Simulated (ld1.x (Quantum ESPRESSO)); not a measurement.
# How the scale of all radii shapes a TM potential for Sb

Aim: generate and test one potential in full, then change the scale of all radii and see what happens to hardness, ghosts and transferability.

Program: ld1.x (Quantum ESPRESSO) 7.5. Reference atom: PBE, scalar-relativistic, spherical and spin-unpolarised. All values are calculated.

3 further runs of the same task are left out: 3 that didn't finish.

### Step 1. The atom and the settings

The settings as typed:

```json
{"element": "antimony (Sb, Z = 51)", "type": "norm-conserving Troullier–Martins (Kleinman–Bylander form)", "frozen core": "[Kr] 4d10", "valence charge": "5", "reference configuration": "5s1.5 5p3.5", "partial waves": "5s (bound): rc 1.34 bohr; 5d channel at -0.15 Ry: rc 1.96 bohr; 5p (bound): rc 2.20 bohr", "local potential": "the p channel", "core correction": "a·sin(br)/r model core inside 1.40 bohr"}
```

The nodes and maxima of the atom's own shells, from an earlier all-electron run, set the scale for the radii.

All-electron outer shells of the reference configuration (PBE, scalar-relativistic, ld1.x):

```tsv
shell	level (eV)	outermost node (bohr)	outermost maximum (bohr)
4p	-102.53	0.39	0.76
4d	-34.22	0.38	0.84
5s	-13.24	0.95	1.88
5p	-5.12	1.04	2.32
```

### Step 2. Generation of the first potential

Contents of Sb.in:

```
 &input
   title='Sb', zed=51., rel=1, dft='PBE', iswitch=3,
   config='[Kr] 4d10 5s1.5 5p3.5 5d-2',
   nld=3, rlderiv=2.40, eminld=-3.0, emaxld=5.0, deld=0.02
 /
 &inputp
   pseudotype=2, tm=.true., lloc=1,
   nlcc=.true., rcore=1.40,
   file_pseudopw='Sb.UPF', file_wfcaegen='ae.wfc', file_wfcncgen='nc.wfc', file_beta='beta', file_chi='chi'
 /
3
5S  1  0   1.50   0.00  1.34  1.34  0.0
5D  3  2  -2.00  -0.15  1.96  1.96  0.0
5P  2  1   3.50   0.00  2.20  2.20  0.0
 &test
   configts(1)='5s1.5 5p3.5'
 /
```

Command:

```bash
ld1.x < Sb.in > Sb.out
```

What the program wrote to Sb.out (without the banner and most projector matrices):

```text
     Program LD1 v.7.5
     --------------------------- All-electron run ----------------------------

     Sb
     scalar relativistic calculation

     atomic number is 51.00
     dft =PBE   lsd =0 sic =0 latt =0  beta=0.20 tr2=1.0E-14
     Exchange-correlation= PBE
                           (   1   4   3   4   0   0   0)
     mesh =1243 r(mesh) =  98.80758 a.u. xmin = -7.00 dx = 0.01250
     1 Ry =  13.60569312 eV, c = 137.03599908

     n l     nl                  e(Ry)          e(Ha)          e(eV)
     1 0     1S 1( 2.00)     -2227.4907     -1113.7454    -30306.5551
     2 0     2S 1( 2.00)      -339.0039      -169.5020     -4612.3836
     2 1     2P 1( 6.00)      -304.3381      -152.1691     -4140.7313
     3 0     3S 1( 2.00)       -66.5072       -33.2536      -904.8770
     3 1     3P 1( 6.00)       -55.2081       -27.6041      -751.1449
     4 0     4S 1( 2.00)       -10.9937        -5.4969      -149.5775
     4 1     4P 1( 6.00)        -7.5355        -3.7678      -102.5263
     3 2     3D 1(10.00)       -37.9705       -18.9852      -516.6149
     4 2     4D 1(10.00)        -2.5149        -1.2574       -34.2166
     5 0     5S 1( 1.50)        -0.9728        -0.4864       -13.2362
     5 1     5P 1( 3.50)        -0.3765        -0.1883        -5.1227

     final scf error:  9.7E-15 reached in  25 iterations

     Etot =  -12962.611956 Ry,   -6481.305978 Ha, -176365.320352 eV

     Ekin =   13557.692406 Ry,    6778.846203 Ha,  184461.802330 eV
     Encl =  -31348.429669 Ry,  -15674.214834 Ha, -426517.113962 eV
     Eh   =    5168.277289 Ry,    2584.138644 Ha,   70317.994764 eV
     Exc  =    -340.151982 Ry,    -170.075991 Ha,   -4628.003484 eV

     normalization and overlap integrals

     s(1S/1S) =  1.000000  <r> =   0.0284  <r2> =    0.0011  r(max) =   0.0184
     s(2S/2S) =  1.000000  <r> =   0.1226  <r2> =    0.0177  r(max) =   0.1034
     s(2P/2P) =  1.000000  <r> =   0.1071  <r2> =    0.0140  r(max) =   0.0826
     s(3S/3S) =  1.000000  <r> =   0.3305  <r2> =    0.1249  r(max) =   0.2991
     s(3P/3P) =  1.000000  <r> =   0.3288  <r2> =    0.1254  r(max) =   0.2918
     s(4S/4S) =  1.000000  <r> =   0.7908  <r2> =    0.7071  r(max) =   0.7266
     s(4P/4P) =  1.000000  <r> =   0.8522  <r2> =    0.8289  r(max) =   0.7639
     s(3D/3D) =  1.000000  <r> =   0.3054  <r2> =    0.1106  r(max) =   0.2449
     s(4D/4D) =  1.000000  <r> =   1.0288  <r2> =    1.2507  r(max) =   0.8442
     s(5S/5S) =  1.000000  <r> =   2.2139  <r2> =    5.5797  r(max) =   1.8789
     s(5P/5P) =  1.000000  <r> =   2.8808  <r2> =    9.6542  r(max) =   2.3237

     ------------------------ End of All-electron run ------------------------

     --------------------- Generating NC pseudopotential ---------------------

      Generating local pot.: lloc=1, matching radius rcloc =   2.2000

      Computing core charge for nlcc:

       r > 1.41 : true rho core
       r < 1.41 : rho core = a sin(br)/r    a=   9.50  b=   1.89

      Integrated core pseudo-charge :   9.52

      Wfc   5S  rcut= 1.341  Using Troullier-Martins method

      Wfc   5D  rcut= 1.951  Using Troullier-Martins method

     ------------------- End of pseudopotential generation -------------------

     [... the all-electron block is printed once more ...]


     Computing logarithmic derivative in   2.39754
     Computing logarithmic derivative in   2.39754
     Computing the partial wave expansion
     R is outside the sphere for l=    0 j= 0.00
       no projector for channel:   1
     R is outside the sphere for l=    2 j= 0.00

     ---------------------- Testing the pseudopotential ----------------------

     Sb
     scalar relativistic calculation

     atomic number is 51.00   valence charge is  5.00
     dft =PBE   lsd =0 sic =0 latt =0  beta=0.20 tr2=1.0E-14
     mesh =1243 r(mesh) =  98.80758 xmin = -7.00 dx = 0.01250

     n l     nl             e AE (Ry)        e PS (Ry)    De AE-PS (Ry)
     1 0     5S   1( 1.50)       -0.97284       -0.97282       -0.00002
     2 1     5P   1( 3.50)       -0.37651       -0.37651        0.00000

     eps = 2.4E-15  iter = 13

     Etot =  -12962.611956 Ry,   -6481.305978 Ha, -176365.320352 eV
     Etotps =   -23.525563 Ry,     -11.762781 Ha,    -320.081590 eV

     Ekin =       4.101454 Ry,       2.050727 Ha,      55.803128 eV
     Encl =     -18.928386 Ry,      -9.464193 Ha,    -257.533806 eV
     Ehrt =       8.439687 Ry,       4.219844 Ha,     114.827793 eV
     Ecxc =     -16.087043 Ry,      -8.043521 Ha,    -218.875365 eV
     (Ecc =     -12.832020 Ry,      -6.416010 Ha,    -174.588522 eV)
     Epseu=      -1.051276 Ry,      -0.525638 Ha,     -14.303340 eV

     ---------------------- End of pseudopotential test ----------------------
```

It took 1.1 s on 1 thread, shared host. This counts the later configuration tests of the new file too.

All-electron and pseudo partial waves u(r) = r·R(r), from the program's wave files:

```
r (bohr)    5s AE   5s PS
   0.110  -0.1159  0.1552
   0.220   0.2330  0.2654
   0.330   0.1273  0.3043
   0.440  -0.1603  0.2796
   0.550  -0.3468  0.2265
   0.660  -0.3723  0.1793
   0.770  -0.2750  0.1549
   0.880  -0.1119  0.1594
   0.990   0.0716  0.1991
   1.100   0.2472  0.2826
   1.210   0.4004  0.4033
   1.320   0.5251  0.5251
   1.430   0.6209  0.6209
   1.540   0.6897  0.6897
   1.650   0.7350  0.7350
   1.760   0.7605  0.7605
   1.870   0.7697  0.7697
   1.980   0.7660  0.7660
   2.090   0.7520  0.7520
   2.200   0.7303  0.7303
   2.310   0.7027  0.7027
   2.420   0.6711  0.6711
   2.530   0.6367  0.6367
   2.640   0.6008  0.6008
   2.750   0.5641  0.5641
   2.860   0.5275  0.5275
```

### Step 3. Testing the new file in other configurations

Contents of Sb.test.in:

```
 &input
   title='Sb', zed=51., rel=1, dft='PBE', iswitch=2,
   config='[Kr] 4d10 5s1.5 5p3.5 5d-2'
 /
 &test
   file_pseudo='Sb.UPF', nconf=8,
   configts(1)='5s1.5 5p3.5',
   configts(2)='5s2 5p3',
   configts(3)='5s2 5p2',
   configts(4)='5s2 5p1',
   configts(5)='5s1 5p0',
   configts(6)='5s2 5p2.5',
   configts(7)='5s0 5p5',
   configts(8)='5s1 5p3'
 /
```

Command:

```bash
ld1.x < Sb.test.in > Sb.test.out
```

Sb.test.out, the pseudopotential blocks:

```text
     ---------------------- Testing the pseudopotential ----------------------

     Sb
     scalar relativistic calculation

     atomic number is 51.00   valence charge is  5.00
     dft =PBE   lsd =0 sic =0 latt =0  beta=0.20 tr2=1.0E-14
     mesh =1243 r(mesh) =  98.80758 xmin = -7.00 dx = 0.01250

     n l     nl             e AE (Ry)        e PS (Ry)    De AE-PS (Ry)
     1 0     5S   1( 1.50)       -0.97284       -0.97282       -0.00002
     2 1     5P   1( 3.50)       -0.37651       -0.37651        0.00000

     eps = 2.4E-15  iter = 13

     Etot =  -12962.611956 Ry,   -6481.305978 Ha, -176365.320352 eV
     Etotps =   -23.525563 Ry,     -11.762781 Ha,    -320.081590 eV

     Ekin =       4.101454 Ry,       2.050727 Ha,      55.803128 eV
     Encl =     -18.928386 Ry,      -9.464193 Ha,    -257.533806 eV
     Ehrt =       8.439687 Ry,       4.219844 Ha,     114.827793 eV
     Ecxc =     -16.087043 Ry,      -8.043521 Ha,    -218.875365 eV
     (Ecc =     -12.832020 Ry,      -6.416010 Ha,    -174.588522 eV)
     Epseu=      -1.051276 Ry,      -0.525638 Ha,     -14.303340 eV

     ---------------------- End of pseudopotential test ----------------------

     ---------------------- Testing the pseudopotential ----------------------

     Sb
     scalar relativistic calculation

     atomic number is 51.00   valence charge is  5.00
     dft =PBE   lsd =0 sic =0 latt =0  beta=0.20 tr2=1.0E-14
     mesh =1243 r(mesh) =  98.80758 xmin = -7.00 dx = 0.01250

     n l     nl             e AE (Ry)        e PS (Ry)    De AE-PS (Ry)
     1 0     5S   1( 2.00)       -0.94302       -0.94107       -0.00196
     2 1     5P   1( 3.00)       -0.35484       -0.35490        0.00006

     eps = 8.9E-15  iter = 15

     Etot =  -12962.908074 Ry,   -6481.454037 Ha, -176369.349231 eV
     Etotps =   -23.821187 Ry,     -11.910594 Ha,    -324.103764 eV
     dEtot_ae =      -0.296117 Ry
     dEtot_ps =      -0.295624 Ry,   Delta E=      -0.000493 Ry

     Ekin =       4.200184 Ry,       2.100092 Ha,      57.146413 eV
     Encl =     -19.050451 Ry,      -9.525226 Ha,    -259.194590 eV
     Ehrt =       8.565481 Ry,       4.282740 Ha,     116.539301 eV
     Ecxc =     -16.166180 Ry,      -8.083090 Ha,    -219.952078 eV
     (Ecc =     -12.832020 Ry,      -6.416010 Ha,    -174.588522 eV)
     Epseu=      -1.370221 Ry,      -0.685111 Ha,     -18.642809 eV

     ---------------------- End of pseudopotential test ----------------------

     ---------------------- Testing the pseudopotential ----------------------

     Sb
     scalar relativistic calculation

     atomic number is 51.00   valence charge is  5.00
     dft =PBE   lsd =0 sic =0 latt =0  beta=0.20 tr2=1.0E-14
     mesh =1243 r(mesh) =  98.80758 xmin = -7.00 dx = 0.01250

     n l     nl             e AE (Ry)        e PS (Ry)    De AE-PS (Ry)
     1 0     5S   1( 2.00)       -1.51689       -1.51532       -0.00158
     2 1     5P   1( 2.00)       -0.88146       -0.88195        0.00049

     eps = 6.5E-15  iter = 10

     Etot =  -12962.296789 Ry,   -6481.148394 Ha, -176361.032276 eV
     Etotps =   -23.209575 Ry,     -11.604788 Ha,    -315.782355 eV
     dEtot_ae =       0.315168 Ry
     dEtot_ps =       0.315988 Ry,   Delta E=      -0.000820 Ry

     Ekin =       3.891271 Ry,       1.945636 Ha,      52.943444 eV
     Encl =     -15.928927 Ry,      -7.964464 Ha,    -216.724094 eV
     Ehrt =       5.971323 Ry,       2.985661 Ha,      81.243984 eV
     Ecxc =     -15.699602 Ry,      -7.849801 Ha,    -213.603963 eV
     (Ecc =     -12.832020 Ry,      -6.416010 Ha,    -174.588522 eV)
     Epseu=      -1.443640 Ry,      -0.721820 Ha,     -19.641726 eV

     ---------------------- End of pseudopotential test ----------------------

     ---------------------- Testing the pseudopotential ----------------------

     Sb
     scalar relativistic calculation

     atomic number is 51.00   valence charge is  5.00
     dft =PBE   lsd =0 sic =0 latt =0  beta=0.20 tr2=1.0E-14
     mesh =1243 r(mesh) =  98.80758 xmin = -7.00 dx = 0.01250

     n l     nl             e AE (Ry)        e PS (Ry)    De AE-PS (Ry)
     1 0     5S   1( 2.00)       -2.16204       -2.16330        0.00125
     2 1     5P   1( 1.00)       -1.47592       -1.47884        0.00292

     eps = 2.7E-15  iter =  7

     Etot =  -12961.123165 Ry,   -6480.561582 Ha, -176345.064311 eV
     Etotps =   -22.034199 Ry,     -11.017099 Ha,    -299.790546 eV
     dEtot_ae =       1.488791 Ry
     dEtot_ps =       1.491364 Ry,   Delta E=      -0.002573 Ry

     Ekin =       3.359686 Ry,       1.679843 Ha,      45.710857 eV
     Encl =     -12.357922 Ry,      -6.178961 Ha,    -168.138094 eV
     Ehrt =       3.644736 Ry,       1.822368 Ha,      49.589153 eV
     Ecxc =     -15.153420 Ry,      -7.576710 Ha,    -206.172776 eV
     (Ecc =     -12.832020 Ry,      -6.416010 Ha,    -174.588522 eV)
     Epseu=      -1.527279 Ry,      -0.763639 Ha,     -20.779686 eV

     ---------------------- End of pseudopotential test ----------------------

     ---------------------- Testing the pseudopotential ----------------------

     Sb
     scalar relativistic calculation

     atomic number is 51.00   valence charge is  5.00
     dft =PBE   lsd =0 sic =0 latt =0  beta=0.20 tr2=1.0E-14
     mesh =1243 r(mesh) =  98.80758 xmin = -7.00 dx = 0.01250

     n l     nl             e AE (Ry)        e PS (Ry)    De AE-PS (Ry)
     1 0     5S   1( 1.00)       -3.65910       -3.69174        0.03264  !
     2 1     5P   1( 0.00)       -2.86151       -2.88545        0.02395  !

     eps = 2.7E-18  iter =  7

     Etot =  -12956.073328 Ry,   -6478.036664 Ha, -176276.357778 eV
     Etotps =   -16.958162 Ry,      -8.479081 Ha,    -230.727552 eV
     dEtot_ae =       6.538629 Ry
     dEtot_ps =       6.567401 Ry,   Delta E=      -0.028772 Ry

     Ekin =       1.410526 Ry,       0.705263 Ha,      19.191188 eV
     Encl =      -4.246688 Ry,      -2.123344 Ha,     -57.779140 eV
     Ehrt =       0.466884 Ry,       0.233442 Ha,       6.352285 eV
     Ecxc =     -13.719505 Ry,      -6.859752 Ha,    -186.663369 eV
     (Ecc =     -12.832020 Ry,      -6.416010 Ha,    -174.588522 eV)
     Epseu=      -0.869380 Ry,      -0.434690 Ha,     -11.828517 eV

     ---------------------- End of pseudopotential test ----------------------

     ---------------------- Testing the pseudopotential ----------------------

     Sb
     scalar relativistic calculation

     atomic number is 51.00   valence charge is  5.00
     dft =PBE   lsd =0 sic =0 latt =0  beta=0.20 tr2=1.0E-14
     mesh =1243 r(mesh) =  98.80758 xmin = -7.00 dx = 0.01250

     n l     nl             e AE (Ry)        e PS (Ry)    De AE-PS (Ry)
     1 0     5S   1( 2.00)       -1.21927       -1.21731       -0.00196
     2 1     5P   1( 2.50)       -0.60809       -0.60822        0.00013

     eps = 7.0E-15  iter = 16

     Etot =  -12962.668324 Ry,   -6481.334162 Ha, -176366.087274 eV
     Etotps =   -23.581346 Ry,     -11.790673 Ha,    -320.840554 eV
     dEtot_ae =      -0.056368 Ry
     dEtot_ps =      -0.055783 Ry,   Delta E=      -0.000585 Ry

     Ekin =       4.073365 Ry,       2.036683 Ha,      55.420956 eV
     Encl =     -17.556740 Ry,      -8.778370 Ha,    -238.871617 eV
     Ehrt =       7.251847 Ry,       3.625924 Ha,      98.666411 eV
     Ecxc =     -15.945129 Ry,      -7.972564 Ha,    -216.944532 eV
     (Ecc =     -12.832020 Ry,      -6.416010 Ha,    -174.588522 eV)
     Epseu=      -1.404689 Ry,      -0.702345 Ha,     -19.111771 eV

     ---------------------- End of pseudopotential test ----------------------

     ---------------------- Testing the pseudopotential ----------------------

     Sb
     scalar relativistic calculation

     atomic number is 51.00   valence charge is  5.00
     dft =PBE   lsd =0 sic =0 latt =0  beta=0.20 tr2=1.0E-14
     mesh =1243 r(mesh) =  98.80758 xmin = -7.00 dx = 0.01250

     n l     nl             e AE (Ry)        e PS (Ry)    De AE-PS (Ry)
     1 0     5S   1( 0.00)       -1.05555       -1.06361        0.00806  !
     2 1     5P   1( 5.00)       -0.43686       -0.43733        0.00047

     eps = 7.0E-15  iter = 14

     Etot =  -12961.700416 Ry,   -6480.850208 Ha, -176352.918216 eV
     Etotps =   -22.608600 Ry,     -11.304300 Ha,    -307.605677 eV
     dEtot_ae =       0.911540 Ry
     dEtot_ps =       0.916963 Ry,   Delta E=      -0.005422 Ry

     Ekin =       3.767853 Ry,       1.883927 Ha,      51.264252 eV
     Encl =     -18.640951 Ry,      -9.320475 Ha,    -253.623058 eV
     Ehrt =       8.123378 Ry,       4.061689 Ha,     110.524191 eV
     Ecxc =     -15.858881 Ry,      -7.929440 Ha,    -215.771062 eV
     (Ecc =     -12.832020 Ry,      -6.416010 Ha,    -174.588522 eV)

     ---------------------- End of pseudopotential test ----------------------

     ---------------------- Testing the pseudopotential ----------------------

     Sb
     scalar relativistic calculation

     atomic number is 51.00   valence charge is  5.00
     dft =PBE   lsd =0 sic =0 latt =0  beta=0.20 tr2=1.0E-14
     mesh =1243 r(mesh) =  98.80758 xmin = -7.00 dx = 0.01250

     n l     nl             e AE (Ry)        e PS (Ry)    De AE-PS (Ry)
     1 0     5S   1( 1.00)       -1.57755       -1.58121        0.00366
     2 1     5P   1( 3.00)       -0.92940       -0.93036        0.00095

     eps = 1.5E-15  iter =  7

     Etot =  -12961.654969 Ry,   -6480.827485 Ha, -176352.299875 eV
     Etotps =   -22.567476 Ry,     -11.283738 Ha,    -307.046154 eV
     dEtot_ae =       0.956987 Ry
     dEtot_ps =       0.958087 Ry,   Delta E=      -0.001100 Ry

     Ekin =       3.677474 Ry,       1.838737 Ha,      50.034589 eV
     Encl =     -15.713360 Ry,      -7.856680 Ha,    -213.791158 eV
     Ehrt =       5.752309 Ry,       2.876154 Ha,      78.264148 eV
     Ecxc =     -15.530930 Ry,      -7.765465 Ha,    -211.309074 eV
     (Ecc =     -12.832020 Ry,      -6.416010 Ha,    -174.588522 eV)
     Epseu=      -0.752969 Ry,      -0.376484 Ha,     -10.244659 eV

     ---------------------- End of pseudopotential test ----------------------
```

Excitation and ionisation energies from 5s1.5 5p3.5, with the error of the potential.

| valence configuration | charge | ΔE all-electron (eV) | error AE − PS (meV) |
| --- | --- | --- | --- |
| 5s2 5p3 | 0 | -4.029 | -6.7 |
| 5s2 5p2 | +1 | 4.288 | -11 |
| 5s2 5p1 | +2 | 20.256 | -35 |
| 5s1 5p0 | +4 | 88.963 | -391 |
| 5s2 5p2.5 | +0.5 | -0.767 | -8.0 |
| 5s0 5p5 | 0 | 12.402 | -74 |
| 5s1 5p3 | +1 | 13.020 | -15 |

### Step 4. Does it scatter like the atom?

Taken from the files of the generation run. The phase is arctan(r·u′/u) with u = r·R, unwrapped, with energies in Ry. A pole is an energy at which the radial function vanishes at the test radius. The pseudo phase is shifted by a multiple of π to meet the all-electron one at the reference energy. Levels narrower than the energy grid can be missing from the poles. The last column is the largest difference on the grid between −1 and +1 Ry.

```tsv
channel	radius (bohr)	reference (Ry)	poles AE	poles PS	window around the reference with phases within 0.05 rad (Ry)	largest difference near zero (rad)
s	2.40	-0.97	0.81	0.69, 2.71	below 1.6	0.016
p	2.40	-0.38	2.27	2.12	below 3.8	0.007
d	2.40	-0.15	-2.42, 4.86	-3.00, 4.31	-2.1 to 1.0	0.024
```

Phases (rad) along the scan:

```
E (Ry)    d AE    d PS    p AE    p PS
 -3.00   1.248  -1.565   1.274   1.272
 -2.52  -1.272  -1.749   1.232   1.229
 -2.04  -1.759  -1.796   1.169   1.166
 -1.56  -1.821  -1.833   1.064   1.061
 -1.08  -1.870  -1.875   0.854   0.852
 -0.60  -1.929  -1.930   0.339   0.338
 -0.12  -2.013  -2.013  -0.591  -0.592
  0.36  -2.154  -2.157  -1.123  -1.128
  0.84  -2.435  -2.459  -1.341  -1.348
  1.32  -3.054  -3.158  -1.452  -1.461
  1.80  -3.838  -3.956  -1.522  -1.533
  2.28  -4.250  -4.328  -1.572  -1.587
  2.76  -4.441  -4.497  -1.612  -1.633
  3.24  -4.546  -4.593  -1.648  -1.678
  3.72  -4.613  -4.656  -1.684  -1.729
  4.20  -4.662  -4.703  -1.724  -1.795
  4.68  -4.700  -4.742  -1.771  -1.900
```

### Step 5. Plane-wave convergence, by spherical Bessel functions

A separate test, outside the generator: the pseudo-atom's Hamiltonian at the reference potential is diagonalised in spherical Bessel functions j_l(qr) that vanish at 20 bohr, with q² up to the cutoff.

All-electron valence levels (Ry): 5s -0.9728, 5p -0.3765. The lowest levels of each channel (Ry) by cutoff; the last column sums, over occupied levels, occupation times the distance from the level at 400 Ry. A positive value at high cutoff is not a bound level.

```
cutoff (Ry)     s #1     d #1     p #1    f #1  Σ f·Δε (mRy)
          8  -0.8667   0.0448  -0.3652  0.1097         198.9
         15  -0.8708   0.0444  -0.3759  0.1097         155.0
         25  -0.8912   0.0434  -0.3763  0.1097         123.3
         35  -0.9262   0.0417  -0.3765  0.1097          70.0
         50  -0.9585   0.0175  -0.3765  0.1097          21.5
         70  -0.9612  -1.5198  -0.3765  0.1097          17.4
        100  -0.9664  -2.9779  -0.3765  0.1097           9.6
        120  -0.9704  -3.0756  -0.3765  0.1097           3.7
        180  -0.9721  -3.0881  -0.3765  0.1097           1.1
        200  -0.9726  -3.0895  -0.3765  0.1097           0.3
        260  -0.9727  -3.0909  -0.3765  0.1097           0.2
        400  -0.9728  -3.0910  -0.3765  0.1097           0.0
```

The sum stays within 10 mRy from 100 Ry and within 1 mRy from 200 Ry. The sum leaves out empty levels, which can need more. Ghost test: ghost state, bound below the all-electron valence or empty levels of the same l: d at -42.1 eV.

[end of part 1 of 2]
